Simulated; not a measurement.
# Pb2Au: candidate structures

Which of 2 starting structures gives the lowest energy for Pb2Au? Each is relaxed alike.

Computed with an electronic-structure code (DFT PBE, scalar-relativistic, plane waves, PAW, unless a step's input says otherwise).

### Step 1. Starting point

It takes space group Fd-3m (No. 227, cubic). The conventional cell has a = 8.590 Å, b = 8.590 Å, c = 8.590 Å, α = 90.00°, β = 90.00°, γ = 90.00°. Pb (site symmetry -3m) is surrounded by 6 Pb at 3.04 Å. Au (site symmetry -43m) is surrounded by 12 Pb at 3.56 Å and 4 Au at 3.72 Å.

Structure file:

```cif
data_structure
_symmetry_space_group_name_H-M 'Fd-3m:1'
_symmetry_Int_Tables_number 227
_cell_length_a 8.5899
_cell_length_b 8.5899
_cell_length_c 8.5899
_cell_angle_alpha 90.000
_cell_angle_beta 90.000
_cell_angle_gamma 90.000
_cell_volume 633.82
loop_
_atom_site_label
_atom_site_type_symbol
_atom_site_symmetry_multiplicity
_atom_site_Wyckoff_symbol
_atom_site_fract_x
_atom_site_fract_y
_atom_site_fract_z
_atom_site_occupancy
Pb1 Pb 16 c 0.12500 0.12500 0.12500 1
Au1 Au 8 b 0.00000 0.00000 0.50000 1
```

This is candidate A: cubic Laves (C15) type (Fd-3m, No. 227).

### Step 2. Quick check of gap, pressure and forces (candidate A)

input.yaml reads:

```yaml
crystal:
  lattice:
    - [0.0, 4.2949450545, 4.2949450545]
    - [4.2949450545, 0.0, 4.2949450545]
    - [4.2949450545, 4.2949450545, 0.0]
  atoms:
    - { symbol: Pb, position: [0.625, 0.625, 0.625] }
    - { symbol: Pb, position: [0.125, 0.625, 0.625] }
    - { symbol: Pb, position: [0.625, 0.625, 0.125] }
    - { symbol: Pb, position: [0.625, 0.125, 0.625] }
    - { symbol: Au, position: [0.0, 0.0, 0.0] }
    - { symbol: Au, position: [0.25, 0.25, 0.25] }
basis:
  ecutwfc: 420
kpoints:
  mp_grid: { grid: [4, 4, 4] }
hamiltonian:
  xc: pbe
scf:
  occupations: { method: gaussian, width: 0.1 }
  lower_state_search: "off"
output:
  forces: true
  stress: true
  eigenvalues: true
```

Launch:

```
> dft run input.yaml --threads 1 --pin off --max-ram 2560MiB --backend cpu --events-out ev --progress --plain --runs-dir out
```

What it wrote, shortened:

```text
[...]
SCF converged after 6 iterations
Free energy (F): -73921.346439 eV
[...]
E sigma→0 (E₀):  -73921.333211 eV
Entropy (-TS):   -0.026455 eV (-4.409 meV/atom)
Fermi energy:    12.581843 eV
[...]
--- Forces (eV/Å), atoms counted from 1 ---
  atom   1  Pb     0.00000000    -0.00000000     0.00000000
  atom   2  Pb     0.00000000    -0.00000000    -0.00000000
  atom   3  Pb     0.00000000    -0.00000000    -0.00000000
  atom   4  Pb     0.00000000     0.00000000     0.00000000
  atom   5  Au     0.00000000    -0.00000000     0.00000000
  atom   6  Au     0.00000000    -0.00000000     0.00000000
[...]
--- Stress (GPa, compression-positive) ---
        6.923246      -0.000000       0.000000
        0.000000       6.923246       0.000000
        0.000000       0.000000       6.923246
  P = ⅓ Tr σ = 6.9232 GPa (69.232 kbar)
--- Band table (eV; the first three rows and the last of 8) ---
[...]
```

It took 4.6 s on 1 thread of Arm Neoverse V1, shared host; peak memory 0.42 GiB.

From the probe: pressure 6.9 GPa, largest force 0.00 eV/Å, gap on this mesh none (metal). Stress or forces are large, so a loose relaxation on a coarse mesh comes first.

### Step 3. A loose first relaxation (candidate A)

input.yaml, as its differences from that of step 2:

```diff
@@ -25 +25,6 @@
   eigenvalues: true
+relax:
+  adjacent_minimum: "off"
+  f_tol: 0.04
+  max_steps: 70
+  cell: { stress_tol: 0.4 }
```

Launch:

```
> dft run input.yaml --threads 1 --pin off --max-ram 2560MiB --backend cpu --events-out ev --progress --plain --runs-dir out
```

What it wrote:

```text
Warning: RAYON_NUM_THREADS=1 ignored (pool sized by the plan → 1); use --threads N
Engine: dft, aarch64-unknown-linux-gnu
Pseudopotentials: kind: paw
Pseudopotential: Pb, paw, valence charge 14, recommended cutoff 420 eV (normal), Pb.paw
Pseudopotential: Au, paw, valence charge 19, recommended cutoff 420 eV (normal), Au.paw
Functional definition: PBE
  parameter kappa = 0.804
  parameter beta = 0.06672455060314922
  exchange = pbe_x(kappa = kappa, mu = beta*pi^2/3)
  correlation = pbe_c(beta = beta)
Crystal: 6 atoms, lattice volume = 158.454 Å³
Basis set: ecut = 420 eV, 3119 PW (Γ), exchange–correlation on 90×90×90 points (8 copies of the dense FFT grid, shifted against one another)
Bands: 57, of which v1, the nominal top of the filled ones, is band 47 counted from 1 (46 counted from 0)
Symmetry: 48 space group operations
Space group: Fd-3m (ITA 227), of the structure as read, at distance tolerance 5.4e-5 Å
k-points: 8 of 64
Non-local potential: Pb, projectors of the file, l = 0: 2, l = 1: 2, l = 2: 2, l = 3: 2
Non-local potential: Au, projectors of the file, l = 0: 3, l = 1: 2, l = 2: 2, l = 3: 1
PAW form: soft (Blöchl's): semilocal exchange-correlation on the pseudo side does not see the compensation charge
PAW one-centre angular grid: Pb, 590 points (default); XC on 64 Gauss nodes
PAW one-centre angular grid: Au, 590 points (default); XC on 64 Gauss nodes
Initial density: superposition of atomic densities (neutral atoms: chi_scale 0, normalization atom), corrected by the library's trained network
Initial wavefunctions: pseudopotential atomic-orbital guess
Functional: x = pbe(κ = 0.804, μ = 0.2195149727645171), c = pbe(β = 0.06672455060314922)
SCF iter   1: F=—  HF=-73921.344926 eV  |F-HF|=—  |Δ(HF+E_count)|=         —  Δρ=1.48e-3  dr2=7.90e-3  ethr=1.77e-3  ⟨swp⟩=8.1  Hψ=2006  notcnv=0  defer=1
preconditioner: auto → Kerker (q_TF=auto, 2.501 Å⁻¹)  [metal: Δε(μ)=0.071 eV  Ē_g=14.233 eV  σ=0.100 eV  W_gap=0.37  n_scr=50 (ndim 8)  ℏωp=26.1 eV  f_vac=0.000  D(μ)=5.32/eV (n_scr^D=50)]
SCF iter   2: F=—  HF=-73921.346375 eV  |F-HF|=—  |Δ(HF+E_count)|=   1.45e-3  Δρ=7.90e-4  dr2=2.25e-3  ethr=8.40e-6  ⟨swp⟩=2.4  Hψ=871  notcnv=0  defer=4
SCF iter   3: F=—  HF=-73921.346346 eV  |F-HF|=—  |Δ(HF+E_count)|=   2.90e-5  Δρ=3.37e-4  dr2=4.64e-4  ethr=2.40e-6  ⟨swp⟩=1.8  Hψ=440  notcnv=0  defer=4
SCF iter   4: F=—  HF=-73921.346304 eV  |F-HF|=—  |Δ(HF+E_count)|=   4.26e-5  Δρ=9.50e-5  dr2=2.07e-5  ethr=4.93e-7  ⟨swp⟩=2.0  Hψ=504  notcnv=0  defer=4
SCF iter   5: F=—  HF=-73921.346438 eV  |F-HF|=—  |Δ(HF+E_count)|=   1.35e-4  Δρ=2.54e-5  dr2=1.03e-6  ethr=2.20e-8  ⟨swp⟩=2.0  Hψ=575  notcnv=0  defer=4
SCF iter   6: F=-73921.346439 eV  HF=-73921.346439 eV  |F-HF|=2.95e-8  |Δ(HF+E_count)|=   2.49e-7  Δρ=5.42e-6  dr2=6.94e-8  ethr=1.06e-10  ⟨swp⟩=9.9  Hψ=2509  notcnv=0
SCF 1 converged in 6 iterations: F = -73921.346439 eV  dr2 = 6.94e-8
relax step   1: F+E_penalty+E_count = -73921.34643872 eV  Δ(F+E_penalty+E_count) = +0.000e0 eV  max|allowed force component| = 2.313e-18 eV/Å  Δτ_max = 0.0000 Å  P = +6.923 GPa  Ω = 158.454 Å³  (6 SCF iters, dr2 threshold 1.00e-7 eV, accepted)
Crystal: 6 atoms, lattice volume = 182.286 Å³
Basis set: ecut = 420 eV, 3527 PW (Γ), exchange–correlation on 90×90×90 points (8 copies of the dense FFT grid, shifted against one another)
Initial density: handed on by an earlier stage of this run
Initial wavefunctions: those handed on with the density
iter 1 solved again at ethr=4.30e-4 eV; its pass at ethr=3.10e-3 eV (dr2=4.04e-1 eV) is discarded
SCF iter   1: F=—  HF=-73921.839419 eV  |F-HF|=—  |Δ(HF+E_count)|=         —  Δρ=8.71e-3  dr2=3.96e-1  ethr=4.30e-4  ⟨swp⟩=1.1  Hψ=2513  notcnv=0
preconditioner: auto → Kerker (q_TF=auto, 2.443 Å⁻¹)  [metal: Δε(μ)=0.111 eV  Ē_g=13.720 eV  σ=0.100 eV  W_gap=0.47  n_scr=58 (ndim 8)  ℏωp=24.3 eV  f_vac=0.000  D(μ)=5.69/eV (n_scr^D=50)]
SCF iter   2: F=—  HF=-73921.767192 eV  |F-HF|=—  |Δ(HF+E_count)|=   7.22e-2  Δρ=3.60e-3  dr2=7.63e-2  ethr=4.21e-4  ⟨swp⟩=2.0  Hψ=544  notcnv=0
SCF iter   3: F=—  HF=-73921.750941 eV  |F-HF|=—  |Δ(HF+E_count)|=   1.63e-2  Δρ=1.40e-3  dr2=9.42e-3  ethr=8.12e-5  ⟨swp⟩=1.1  Hψ=529  notcnv=0
SCF iter   4: F=—  HF=-73921.748867 eV  |F-HF|=—  |Δ(HF+E_count)|=   2.07e-3  Δρ=3.13e-4  dr2=3.26e-4  ethr=1.00e-5  ⟨swp⟩=2.0  Hψ=492  notcnv=0
SCF iter   5: F=—  HF=-73921.748959 eV  |F-HF|=—  |Δ(HF+E_count)|=   9.20e-5  Δρ=1.27e-4  dr2=4.58e-5  ethr=3.46e-7  ⟨swp⟩=2.0  Hψ=810  notcnv=0
SCF iter   6: F=—  HF=-73921.748960 eV  |F-HF|=—  |Δ(HF+E_count)|=   9.02e-7  Δρ=3.49e-5  dr2=3.93e-6  ethr=4.88e-8  ⟨swp⟩=2.0  Hψ=554  notcnv=0
SCF iter   7: F=-73921.748960 eV  HF=-73921.748960 eV  |F-HF|=3.25e-8  |Δ(HF+E_count)|=   2.22e-7  Δρ=7.40e-6  dr2=1.44e-7  ethr=6.38e-10  ⟨swp⟩=10.2  Hψ=2104  notcnv=0
SCF 2 converged in 7 iterations: F = -73921.748960 eV  dr2 = 1.44e-7
relax step   2: F+E_penalty+E_count = -73921.74896026 eV  Δ(F+E_penalty+E_count) = -4.025e-1 eV  max|allowed force component| = 2.390e-17 eV/Å  Δτ_max = 0.0000 Å  P = -0.437 GPa  Ω = 182.286 Å³  energy of the carried Pulay correction = -4.253e-3 eV  (7 SCF iters, dr2 threshold 6.00e-7 eV, accepted)
Crystal: 6 atoms, lattice volume = 180.676 Å³
iter 1 solved again at ethr=1.59e-6 eV; its pass at ethr=3.10e-3 eV (dr2=1.49e-3 eV) is discarded
SCF iter   1: F=—  HF=-73921.752195 eV  |F-HF|=—  |Δ(HF+E_count)|=         —  Δρ=5.55e-4  dr2=1.54e-3  ethr=1.59e-6  ⟨swp⟩=2.8  Hψ=2035  notcnv=0
preconditioner: auto → Kerker (q_TF=auto, 2.447 Å⁻¹)  [metal: Δε(μ)=0.016 eV  Ē_g=13.698 eV  σ=0.100 eV  W_gap=0.09  n_scr=58 (ndim 8)  ℏωp=24.4 eV  f_vac=0.000  D(μ)=5.96/eV (n_scr^D=58)]
SCF iter   2: F=—  HF=-73921.751925 eV  |F-HF|=—  |Δ(HF+E_count)|=   2.70e-4  Δρ=2.10e-4  dr2=2.31e-4  ethr=1.59e-6  ⟨swp⟩=2.0  Hψ=533  notcnv=0
SCF iter   3: F=—  HF=-73921.751985 eV  |F-HF|=—  |Δ(HF+E_count)|=   6.03e-5  Δρ=8.63e-5  dr2=3.84e-5  ethr=2.45e-7  ⟨swp⟩=1.4  Hψ=460  notcnv=0
SCF iter   4: F=—  HF=-73921.751976 eV  |F-HF|=—  |Δ(HF+E_count)|=   9.05e-6  Δρ=2.32e-5  dr2=1.44e-6  ethr=4.09e-8  ⟨swp⟩=2.0  Hψ=518  notcnv=0
SCF iter   5: F=-73921.751976 eV  HF=-73921.751976 eV  |F-HF|=1.03e-7  |Δ(HF+E_count)|=   2.33e-7  Δρ=9.00e-6  dr2=1.94e-7  ethr=5.07e-10  ⟨swp⟩=7.5  Hψ=1953  notcnv=0
SCF 3 converged in 5 iterations: F = -73921.751976 eV  dr2 = 1.94e-7
relax step   3: F+E_penalty+E_count = -73921.75197577 eV  Δ(F+E_penalty+E_count) = -3.016e-3 eV  max|allowed force component| = 2.062e-17 eV/Å  Δτ_max = 0.0000 Å  P = -0.107 GPa  Ω = 180.676 Å³  energy of the carried Pulay correction = -3.984e-3 eV  (5 SCF iters, dr2 threshold 4.76e-7 eV, accepted)
Initial wavefunctions: pseudopotential atomic-orbital guess (no wavefunctions were taken with the density)
iter 1 solved again at ethr=5.83e-8 eV; its pass at ethr=3.10e-3 eV (dr2=5.48e-5 eV) is discarded
SCF iter   1: F=—  HF=-73921.750069 eV  |F-HF|=—  |Δ(HF+E_count)|=         —  Δρ=5.55e-4  dr2=2.38e-5  ethr=5.83e-8  ⟨swp⟩=4.0  Hψ=3266  notcnv=0
preconditioner: auto → Kerker (q_TF=auto, 2.447 Å⁻¹)  [metal: Δε(μ)=0.014 eV  Ē_g=13.701 eV  σ=0.100 eV  W_gap=0.08  n_scr=58 (ndim 8)  ℏωp=24.4 eV  f_vac=0.000  D(μ)=5.96/eV (n_scr^D=58)]
SCF iter   2: F=—  HF=-73921.753777 eV  |F-HF|=—  |Δ(HF+E_count)|=   3.71e-3  Δρ=2.81e-4  dr2=5.72e-6  ethr=2.53e-8  ⟨swp⟩=2.2  Hψ=655  notcnv=0
SCF iter   3: F=—  HF=-73921.755157 eV  |F-HF|=—  |Δ(HF+E_count)|=   1.38e-3  Δρ=2.10e-5  dr2=9.25e-8  ethr=6.09e-9  ⟨swp⟩=2.2  Hψ=854  notcnv=0
SCF iter   4: F=—  HF=-73921.755163 eV  |F-HF|=—  |Δ(HF+E_count)|=   6.01e-6  Δρ=1.92e-6  dr2=7.51e-9  ethr=9.84e-11  ⟨swp⟩=2.0  Hψ=610  notcnv=0
SCF iter   5: F=-73921.755163 eV  HF=-73921.755163 eV  |F-HF|=1.85e-9  |Δ(HF+E_count)|=   2.17e-9  Δρ=6.78e-7  dr2=1.12e-9  ethr=4.09e-12  ⟨swp⟩=7.8  Hψ=1957  notcnv=0
SCF 4 converged in 5 iterations: F = -73921.755163 eV  dr2 = 1.12e-9
relax step   4: F+E_penalty+E_count = -73921.75516323 eV  Δ(F+E_penalty+E_count) = -3.187e-3 eV  max|allowed force component| = 2.101e-17 eV/Å  Δτ_max = 0.0000 Å  P = -0.118 GPa  Ω = 180.676 Å³  stress off target by 1.18e-1 GPa  SCF on the basis re-selected at this cell (its energy is not comparable with the rows above)  (5 SCF iters)
basis re-selected at this cell: Δ(F+E_penalty+E_count) = -3.187e-3 eV, ΔP = -0.011 GPa vs the last step (what re-selecting the basis moved, of the pressure what is left beyond the Pulay correction that the steps carried, after the strain that the cell walked since its last selection, with what the two solves' SCF thresholds leave and, on support functions, any second-order correction that the steps lacked; it is no measure of the basis error at this ecutwfc). This SCF's stress stands 1.18e-1 GPa from its target on what of the cell is left free (relax.cell.stress_tol is 4.00e-1 GPa) and its largest allowed force component is 2.10e-17 eV/Å (relax.f_tol is 4.00e-2 eV/Å): within both
SCF converged after 5 iterations
Free energy (F): -73921.755163 eV
Harris-Foulkes:  -73921.755163 eV  (|F-HF|=1.85e-9)
Internal energy: -73921.725323 eV  (E = F + TS)
E sigma→0 (E₀):  -73921.740243 eV
Entropy (-TS):   -0.029840 eV (-4.973 meV/atom)
Fermi energy:    10.424972 eV
--- Per-component energies (eV) ---
  E_band       = -937.030882
  E_kinetic    = 2364.777157
  E_local      = -9312.595946  (includes V_loc(G=0)·N_el)
  E_nonlocal   = 1547.999749
  E_hartree    = 3802.081344
  E_xc         = -1335.571944
  E_vxc        = -1075.143353  (∫ρ·V_xc dr)
  E_paw        = -61037.640676  (= ΣΔE_a)
  E_vpaw       = -2066.234515  (= ΣTr[D̂ρ^β])
  E_aug_tail   = 0.002938  (compensation charges beyond the density's cutoff)
  E_ewald      = -9950.777946
  E_smearing   = -0.029840  (= −TS)
  E_closure    = -0.000000  (closes the sum)
  Σ components = -73921.755163   (vs F -73921.755163, Δ=0.00e0)
--- Forces (eV/Å), atoms counted from 1 ---
  atom   1  Pb     0.00000000     0.00000000     0.00000000
  atom   2  Pb     0.00000000    -0.00000000     0.00000000
  atom   3  Pb     0.00000000    -0.00000000    -0.00000000
  atom   4  Pb    -0.00000000    -0.00000000    -0.00000000
  atom   5  Au    -0.00000000     0.00000000    -0.00000000
  atom   6  Au     0.00000000     0.00000000     0.00000000
  max |Σ_I F_I| component: 5.78e-18 eV/Å
--- Stress (GPa, compression-positive) ---
       -0.118364      -0.000000      -0.000000
       -0.000000      -0.118364       0.000000
       -0.000000      -0.000000      -0.118364
  P = ⅓ Tr σ = -0.1184 GPa (-1.184 kbar)
--- Band table (eV; the first three rows and the last of 8) ---
  k-point 0: bands = ["-93.8673", "-93.8673", "-45.3216", "-45.3216", "-45.3216", "-45.3205", "-45.3205", "-45.3205", "-7.2442", "-7.0397", "-7.0397", "-7.0397", "-7.0198", "-7.0198", "-6.7567", "-6.7567", "-6.7567", "-6.5846", "-6.5846", "-6.5846", "-6.5630", "-6.5630", "-6.5041", "-6.5041", "-6.5041", "-6.3356", "-6.3356", "-6.3356", "-1.0030", "3.5333", "3.5333", "3.5333", "5.5651", "6.9831", "6.9831", "6.9943", "6.9943", "6.9943", "7.5748", "7.5748", "7.5748", "7.7684", "7.7684", "8.1458", "8.9050", "8.9050", "8.9050", "10.4493", "10.7372", "10.7372", "13.0123", "13.0123", "13.0123", "16.2256", "16.2256", "16.2256", "16.3966"]
  k-point 1: bands = ["-93.8673", "-93.8673", "-45.3216", "-45.3216", "-45.3215", "-45.3205", "-45.3204", "-45.3204", "-7.1814", "-7.0223", "-7.0223", "-7.0100", "-6.9410", "-6.9410", "-6.7559", "-6.7348", "-6.7348", "-6.6088", "-6.6088", "-6.5915", "-6.5849", "-6.5710", "-6.5710", "-6.5154", "-6.5154", "-6.4207", "-6.4207", "-6.3356", "-0.7394", "2.2100", "3.3823", "3.3823", "6.2723", "7.1200", "7.1200", "7.2296", "7.2296", "7.3438", "7.6056", "7.6056", "7.6883", "7.7615", "7.7615", "8.0239", "8.9801", "8.9801", "9.5174", "10.4320", "10.4320", "10.6304", "14.0826", "14.2646", "14.2646", "14.3559", "14.3559", "14.9472", "16.3636"]
  k-point 2: bands = ["-93.8673", "-93.8673", "-45.3216", "-45.3216", "-45.3214", "-45.3206", "-45.3204", "-45.3204", "-7.1287", "-7.0150", "-7.0150", "-6.9096", "-6.7540", "-6.7447", "-6.7447", "-6.7406", "-6.7384", "-6.7384", "-6.6573", "-6.6573", "-6.6224", "-6.6224", "-6.5852", "-6.5663", "-6.5663", "-6.4807", "-6.4807", "-6.3356", "-0.2927", "1.1679", "3.2517", "3.2517", "6.1862", "7.2168", "7.2168", "7.3837", "7.5364", "7.5364", "7.5926", "7.5926", "7.7408", "7.7646", "7.7646", "8.7349", "8.7349", "9.0989", "9.3875", "11.5414", "11.5414", "11.8998", "12.0402", "12.0402", "13.4770", "14.8934", "15.7786", "15.7786", "16.5185"]
  k-point 7: bands = ["-93.8673", "-93.8673", "-45.3217", "-45.3217", "-45.3210", "-45.3210", "-45.3203", "-45.3203", "-6.9684", "-6.9684", "-6.9608", "-6.9608", "-6.7863", "-6.7863", "-6.7584", "-6.7584", "-6.6845", "-6.6845", "-6.6754", "-6.6754", "-6.6301", "-6.6301", "-6.5804", "-6.5804", "-6.5204", "-6.5204", "-6.4922", "-6.4922", "0.4208", "0.4208", "2.8956", "2.8956", "6.9849", "6.9849", "7.4108", "7.4108", "7.5422", "7.5422", "7.6399", "7.6399", "7.6821", "7.6821", "8.0409", "8.0409", "8.8389", "8.8389", "11.5087", "11.5087", "11.7764", "11.7764", "12.4590", "12.4590", "14.2189", "14.2189", "15.2901", "15.2901", "15.7566"]
--- Relaxed structure (3 steps of the walk, 3 accepted, 1 SCFs on fresh bases) ---
  F+E_penalty+E_count = -73921.75516323 eV   max|allowed force component| = 2.101e-17 eV/Å   (the final SCF, on the basis selected at the relaxed cell)
  cell:  # Å, volume = 180.6755 Å³
    - [-7.133520846053825e-34, 4.487004061603522, 4.487004061603522]
    - [4.487004061603522, -3.8215290246716924e-34, 4.487004061603522]
    - [4.487004061603522, 4.487004061603522, 0.0]
  atoms:
    - { symbol: Pb, position: [0.625, 0.625, 0.625] }
    - { symbol: Pb, position: [0.1250000000000001, 0.625, 0.625] }
    - { symbol: Pb, position: [0.625, 0.625, 0.1250000000000001] }
    - { symbol: Pb, position: [0.625, 0.1250000000000001, 0.625] }
    - { symbol: Au, position: [-1.1376364257804048e-34, 3.6449032244829515e-34, -4.87099707390087e-35] }
    - { symbol: Au, position: [0.25, 0.25, 0.25] }
```

Wall time 22 s (1 thread of Arm Neoverse V1, shared host); peak memory 0.46 GiB.

Step by step:

| step | energy from step 1 (eV/cell) | largest force component (eV/Å) | pressure (GPa) | volume (Å³) |
| --- | --- | --- | --- | --- |
| 1 | 0.0000 | 0.0000 | 6.92 | 158.45 |
| 2 | -0.4025 | 0.0000 | -0.44 | 182.29 |
| 3 | -0.4055 | 0.0000 | -0.11 | 180.68 |
| 4 | -0.4087 | 0.0000 | -0.12 | 180.68 |

Step 1 is the start. Step 4 repeats the geometry before it on a plane-wave basis chosen anew for that cell, so its energy need not be comparable with the rows above.

Lengths and angles in the start's conventional setting:

|  | before | after | change |
| --- | --- | --- | --- |
| a (Å) | 8.590 | 8.974 | +4.5 % |
| b (Å) | 8.590 | 8.974 | +4.5 % |
| c (Å) | 8.590 | 8.974 | +4.5 % |
| volume (Å³/atom) | 26.41 | 30.11 | +14.0 % |
| shortest distance (Å) | 3.037 | 3.173 | +4.5 % |
| space group (0.01 Å) | Fd-3m | Fd-3m | same |

The run keeps the 48 symmetry operations of the start, so it could not have lowered the symmetry.

### Step 4. The relaxation (candidate A)

input.yaml reads:

```yaml
crystal:
  lattice:
    - [0.0, 4.4870040616, 4.4870040616]
    - [4.4870040616, 0.0, 4.4870040616]
    - [4.4870040616, 4.4870040616, 0.0]
  atoms:
    - { symbol: Pb, position: [0.125, 0.125, 0.125] }
    - { symbol: Pb, position: [0.625, 0.125, 0.125] }
    - { symbol: Pb, position: [0.125, 0.125, 0.625] }
    - { symbol: Pb, position: [0.125, 0.625, 0.125] }
    - { symbol: Au, position: [0.5, 0.5, 0.5] }
    - { symbol: Au, position: [0.75, 0.75, 0.75] }
basis:
  ecutwfc: 420
kpoints:
  mp_grid: { grid: [8, 8, 8] }
hamiltonian:
  xc: pbe
scf:
  occupations: { method: gaussian, width: 0.1 }
output:
  forces: true
  stress: true
  eigenvalues: true
relax:
  adjacent_minimum: "off"
  f_tol: 0.01
  max_steps: 80
  cell: { stress_tol: 0.05 }
```

Launch:

```
> dft run input.yaml --threads 1 --pin off --max-ram 2560MiB --backend cpu --events-out ev --progress --plain --runs-dir out
```

What it wrote, shortened:

```text
Warning: RAYON_NUM_THREADS=1 ignored (pool sized by the plan → 1); use --threads N
[...]
Pseudopotentials: kind: paw
Pseudopotential: Pb, paw, valence charge 14, recommended cutoff 420 eV (normal), Pb.paw
Pseudopotential: Au, paw, valence charge 19, recommended cutoff 420 eV (normal), Au.paw
Functional definition: PBE
[...]
Crystal: 6 atoms, lattice volume = 180.676 Å³
[...]
  cell:  # Å, volume = 180.6755 Å³
    - [0.0, 4.4870040616, 4.4870040616]
    - [4.4870040616, 0.0, 4.4870040616]
    - [4.4870040616, 4.4870040616, 0.0]
  atoms:
    - { symbol: Pb, position: [0.125, 0.125, 0.125] }
    - { symbol: Pb, position: [0.625, 0.125, 0.125] }
    - { symbol: Pb, position: [0.125, 0.125, 0.625] }
    - { symbol: Pb, position: [0.125, 0.625, 0.125] }
    - { symbol: Au, position: [0.5, 0.5, 0.5] }
    - { symbol: Au, position: [0.75, 0.75, 0.75] }
```

Wall time 42 s (1 thread of Arm Neoverse V1, shared host); peak memory 0.56 GiB.

The steps of the relaxation:

| step | energy from step 1 (eV/cell) | largest force component (eV/Å) | pressure (GPa) | volume (Å³) |
| --- | --- | --- | --- | --- |
| 1 | 0.0000 | 0.0000 | -0.04 | 180.68 |
| 2 | 0.0000 | 0.0000 | -0.04 | 180.68 |

Step 1 is the start. Step 2 repeats the geometry before it on a plane-wave basis chosen anew for that cell, so its energy need not be comparable with the rows above.

Lengths and angles in the start's conventional setting:

|  | before | after | change |
| --- | --- | --- | --- |
| a (Å) | 8.974 | 8.974 | 0.0 % |
| b (Å) | 8.974 | 8.974 | 0.0 % |
| c (Å) | 8.974 | 8.974 | 0.0 % |
| volume (Å³/atom) | 30.11 | 30.11 | 0.0 % |
| shortest distance (Å) | 3.173 | 3.173 | 0.0 % |
| space group (0.01 Å) | Fd-3m | Fd-3m | same |

The run keeps the 48 symmetry operations of the start, so it could not have lowered the symmetry.

[end of part 1 of 4]
